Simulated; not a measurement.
# YP3: the cost of one run

Computed with an electronic-structure code (DFT PBE, scalar-relativistic, plane waves, PAW, unless a step's input says otherwise).

### 1 Starting point

The structure is trigonal, space group R-3c (No. 167). Conventional cell: a = 6.173 Å, b = 6.173 Å, c = 15.583 Å, α = 90.00°, β = 90.00°, γ = 120.00°. Y (site symmetry -3) is surrounded by 6 P at 2.25 Å. P (site symmetry 2) has 2 Y at 2.25 Å as nearest neighbours.

Coordinates:

```cif
data_structure
_symmetry_space_group_name_H-M 'R-3c:H'
_symmetry_Int_Tables_number 167
_cell_length_a 6.1733
_cell_length_b 6.1733
_cell_length_c 15.5834
_cell_angle_alpha 90.000
_cell_angle_beta 90.000
_cell_angle_gamma 120.000
_cell_volume 514.31
loop_
_atom_site_label
_atom_site_type_symbol
_atom_site_symmetry_multiplicity
_atom_site_Wyckoff_symbol
_atom_site_fract_x
_atom_site_fract_y
_atom_site_fract_z
_atom_site_occupancy
Y1 Y 6 b 0.33333 0.66667 0.16667 1
P1 P 18 e 0.09417 0.33333 0.08333 1
```

(A quick probe on a coarse mesh, which set the mesh and smearing, is not shown.)

### 3 Coarse relaxation

File input.yaml:

```yaml
crystal:
  lattice:
    - [3.0866513494, 1.7820789874, 5.1944756469]
    - [-3.0866513494, 1.7820789874, 5.1944756469]
    - [0.0, -3.5641579749, 5.1944756469]
  atoms:
    - { symbol: "Y", position: [0.5, 0.5, 0.5] }
    - { symbol: "Y", position: [0.0, 0.0, 0.0] }
    - { symbol: P, position: [0.1775, 0.3225, 0.75] }
    - { symbol: P, position: [0.75, 0.1775, 0.3225] }
    - { symbol: P, position: [0.3225, 0.75, 0.1775] }
    - { symbol: P, position: [0.8225, 0.6775, 0.25] }
    - { symbol: P, position: [0.25, 0.8225, 0.6775] }
    - { symbol: P, position: [0.6775, 0.25, 0.8225] }
basis:
  ecutwfc: 420
kpoints:
  mp_grid: { grid: [3, 3, 3] }
hamiltonian:
  xc: pbe
scf:
  occupations: { method: gaussian, width: 0.1 }
  lower_state_search: "off"
output:
  forces: true
  stress: true
  eigenvalues: true
relax:
  adjacent_minimum: "off"
  f_tol: 0.04
  max_steps: 70
  cell: { stress_tol: 0.4 }
```

Started as:

```sh
> dft run input.yaml --threads 1 --pin off --max-ram 2560MiB --backend cpu --events-out ev --progress --plain --runs-dir out
```

What time and memory should one allow on 1 thread of Intel Xeon Platinum 8259CL at 2.50GHz (Skylake/Cascade Lake), shared host?

About 90 s, with a peak of 0.49 GiB.
